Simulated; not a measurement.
# CH4ClFO2Si: molecular dynamics, part 2 of 2

Purpose: to follow the molecule's vibrations and see whether its bonds hold. The start is relaxed first. Runs: 150 steps of 0.5 fs at constant energy, with velocities drawn for 1000 K; 150 steps of 0.5 fs at constant energy, with velocities drawn for 300 K. SMILES of the start: OC(Cl)O[SiH2]F.

RKS BLYP/def2-SVP.

### Step 9. Frames and traces

The trajectory, every 11 steps (energies from step 0):

| time (fs) | T (K) | potential energy change (meV/atom) | total energy change (meV/atom) |
| --- | --- | --- | --- |
| 0.0 | 300 | 0.0 | 0.00 |
| 5.5 | 301 | 0.0 | 0.07 |
| 11.0 | 254 | 4.8 | 0.10 |
| 16.5 | 283 | 1.8 | 0.01 |
| 22.0 | 485 | -19.2 | -0.06 |
| 27.5 | 378 | -8.1 | 0.03 |
| 33.0 | 228 | 7.5 | 0.10 |
| 38.5 | 320 | -2.0 | 0.04 |
| 44.0 | 317 | -1.7 | 0.06 |
| 49.5 | 271 | 3.1 | 0.03 |
| 55.0 | 237 | 6.5 | 0.01 |
| 60.5 | 313 | -1.4 | 0.03 |
| 66.0 | 399 | -10.2 | 0.08 |
| 71.5 | 220 | 8.4 | 0.11 |
| 75.0 | 345 | -4.6 | 0.02 |

time (fs), T (K) and a bar:
```
      0.0        300 #########
      3.5        306 ##########
      6.5        350 ##############
     10.0        307 ##########
     13.0        259 #####
     16.5        283 ########
     19.5        328 ############
     23.0        500 ##############################
     26.0        428 #######################
     29.5        369 ################
     32.5        263 #####
     36.0        302 ##########
     39.0        326 ############
     42.5        302 #########
     45.5        380 ##################
     49.0        277 #######
     52.0        299 #########
     55.5        210 
     58.5        258 #####
     62.0        372 #################
     65.0        410 #####################
     68.5        418 ######################
     71.5        220 #
     75.0        345 ##############
```

### Step 10. Frames from the trajectory

Extended XYZ, with forces in eV/Å:

```xyz
10
time_fs=9.5 T=346 dE=-0.0474
O    -0.051   -1.738    0.305   -1.959   -0.206   -0.015
C     0.252   -0.569    0.930    0.578    0.102   -0.159
Cl    1.594   -0.912    2.099    0.507    0.160    0.767
O     0.734    0.384    0.030   -0.397    0.631   -0.477
Si   -0.358    1.182   -1.007   -0.461    0.608    0.621
F    -1.639    1.752   -0.023    1.469   -0.439   -1.127
H     0.777   -2.183    0.155    1.182   -0.778   -0.427
H    -0.605   -0.168    1.480   -0.408   -0.109    0.296
H     0.617    2.258   -1.530   -0.933   -0.411    0.102
H    -1.056    0.288   -2.041    0.423    0.443    0.420
10
time_fs=19.0 T=310 dE=-0.0092
O    -0.111   -1.734    0.283   -1.327    0.393    0.175
C     0.264   -0.567    0.882   -0.005   -0.029    1.802
Cl    1.613   -0.908    2.122    0.347   -0.002   -0.006
O     0.731    0.410    0.019    0.395   -0.488    0.313
Si   -0.338    1.156   -0.995   -2.448    1.761    1.871
F    -1.653    1.753   -0.030    1.696   -0.878   -1.210
H     0.694   -2.143   -0.021    1.156   -0.801   -0.656
H    -0.539   -0.210    1.577   -0.033   -0.060   -0.719
H     0.399    2.292   -1.438    0.619    0.949   -0.664
H    -0.958    0.336   -1.984   -0.400   -0.845   -0.905
10
time_fs=28.0 T=365 dE=-0.0663
O    -0.172   -1.748    0.248   -0.389    1.170    1.197
C     0.291   -0.578    0.916   -1.709   -0.399   -0.336
Cl    1.639   -0.904    2.146   -0.443    0.089   -0.394
O     0.744    0.419    0.020    0.277   -0.476    0.598
Si   -0.375    1.178   -0.962    0.607    0.408   -2.465
F    -1.603    1.721   -0.081   -0.923    0.073    0.665
H     0.522   -2.146   -0.276    1.089   -0.344   -0.586
H    -0.680   -0.225    1.427    1.411   -0.300    0.040
H     0.248    2.448   -1.589   -0.095   -0.862    0.422
H    -0.862    0.206   -2.084    0.174    0.642    0.859
10
time_fs=37.5 T=321 dE=-0.0220
O    -0.211   -1.735    0.233   -0.450    0.802    1.460
C     0.283   -0.627    0.908   -0.813    1.355    0.731
Cl    1.657   -0.898    2.162   -0.065   -0.408   -0.447
O     0.766    0.406    0.048   -0.940   -0.044   -0.255
Si   -0.394    1.210   -0.974    3.085   -1.397   -1.119
F    -1.593    1.692   -0.104   -2.337    0.903    1.659
H     0.418   -1.987   -0.436    1.060   -0.406   -0.974
H    -0.538   -0.226    1.605    0.630   -0.636   -0.915
H     0.229    2.382   -1.646    0.203   -0.017    0.184
H    -0.812    0.191   -1.948   -0.372   -0.152   -0.324
10
time_fs=47.0 T=353 dE=-0.0553
O    -0.221   -1.705    0.234   -0.394    0.041    0.939
C     0.269   -0.623    0.903   -0.255    0.691    1.416
Cl    1.674   -0.901    2.168    0.065   -0.405   -0.489
O     0.743    0.393    0.063   -0.725    0.295   -0.548
Si   -0.341    1.200   -1.015   -1.508   -0.700    2.136
F    -1.666    1.694   -0.069    1.408   -0.220   -0.956
H     0.364   -1.829   -0.504    0.995   -0.603   -1.335
H    -0.503   -0.344    1.652   -0.053    0.374   -0.507
H     0.382    2.317   -1.583    0.378    0.557   -0.269
H    -0.948    0.214   -1.933    0.089   -0.030   -0.386
10
time_fs=56.0 T=190 dE=0.1144
O    -0.205   -1.685    0.228   -1.041    0.122    2.079
C     0.251   -0.582    0.955    0.803   -0.881   -1.665
Cl    1.689   -0.913    2.162   -0.777    0.030   -0.606
O     0.690    0.393    0.056    0.660    0.117    0.235
Si   -0.316    1.180   -1.013   -2.087    1.212    0.199
F    -1.690    1.692   -0.065    2.026   -0.495   -1.350
H     0.334   -1.867   -0.531    1.297   -0.153   -1.031
H    -0.599   -0.224    1.496   -0.713    0.263    1.234
H     0.593    2.330   -1.532   -0.823   -0.691    0.295
H    -0.999    0.313   -2.110    0.654    0.476    0.612
10
time_fs=65.5 T=401 dE=-0.1035
O    -0.190   -1.673    0.254   -1.162    0.210    1.644
C     0.226   -0.560    0.964    1.317   -0.769   -0.827
Cl    1.689   -0.925    2.143   -0.454    0.047   -0.435
O     0.663    0.398    0.060    0.602   -0.096    0.709
Si   -0.349    1.186   -0.989    0.127    0.816    0.359
F    -1.635    1.671   -0.115   -0.296    0.111    0.004
H     0.517   -1.837   -0.360    1.097   -0.512   -1.071
H    -0.535   -0.206    1.631   -0.981    0.197    0.653
H     0.508    2.258   -1.431    0.339    0.948   -0.216
H    -0.784    0.480   -2.151   -0.588   -0.951   -0.819
10
time_fs=75.0 T=345 dE=-0.0459
O    -0.172   -1.675    0.306   -1.393   -0.476    0.590
C     0.225   -0.564    0.972    0.750   -0.146    0.615
Cl    1.680   -0.936    2.112    0.096   -0.034   -0.029
O     0.666    0.404    0.096   -0.168    0.767   -0.169
Si   -0.371    1.213   -0.984    3.174   -0.808   -2.189
F    -1.602    1.657   -0.160   -3.157    0.825    1.726
H     0.607   -1.952   -0.163    1.126   -0.770   -1.053
H    -0.539   -0.305    1.712   -0.475    0.525   -0.096
H     0.368    2.463   -1.363    0.004   -0.271   -0.099
H    -0.741    0.349   -2.205    0.042    0.388    0.704
```

Reading of run 2. The temperature starts at 300 K and averages 317 K in the second half, where it ranges from 183 to 435 K; the start was no minimum (force components up to 2.8 eV/Å), and the potential energy that it sheds (2 meV/atom) turns into motion, which in so few atoms is no thermal temperature. The total energy strays from its start by at most 0.12 meV/atom, 0.4 % of the mean kinetic energy, so a step of 0.5 fs is short enough over this time. The bonds all hold.

### Step 11. Summary of results

This closing draws on all 2 parts.

```
                                 quantity                                    value
                  relaxation of the start                  7 moves, 0.566 eV lower
                            run 1: length                      150 steps of 0.5 fs
  run 1: temperature, first and last step                           1000 and 637 K
          run 1: temperature, second half            mean 516 K, from 317 to 730 K
     run 1: potential energy, second half  +50 meV/atom from this run's first step
run 1: largest change of the total energy                            0.88 meV/atom
            run 1: bonds formed or broken                                        0
                            run 2: length                      150 steps of 0.5 fs
  run 2: temperature, first and last step                            300 and 345 K
          run 2: temperature, second half            mean 317 K, from 183 to 435 K
     run 2: potential energy, second half   -2 meV/atom from this run's first step
run 2: largest change of the total energy                            0.12 meV/atom
            run 2: bonds formed or broken                                        0
```

In words: Mean temperatures of the second halves: 516 K, 317 K. No bond formed or broke in any run. A run of 75 fs with 10 atoms shows the motion but fixes no equilibrium value. The nuclei move classically, without zero-point motion, which matters most for hydrogen.

Wall-clock times with 10 atoms in the input: BLYP/def2-SVP relaxation, 31 s; BLYP/def2-SVP dynamics (2 runs), 5.7 to 5.8 min each. They ran on 2 threads of Arm Neoverse N1. Launch command: `dft run input.yaml --threads 2 --pin off --max-ram 3072MiB --backend cpu --events-out ev --progress --plain --runs-dir out`. The times give a sense of scale, and aren't a controlled comparison. The hosts were shared, so the times are rough. The program was a development build.
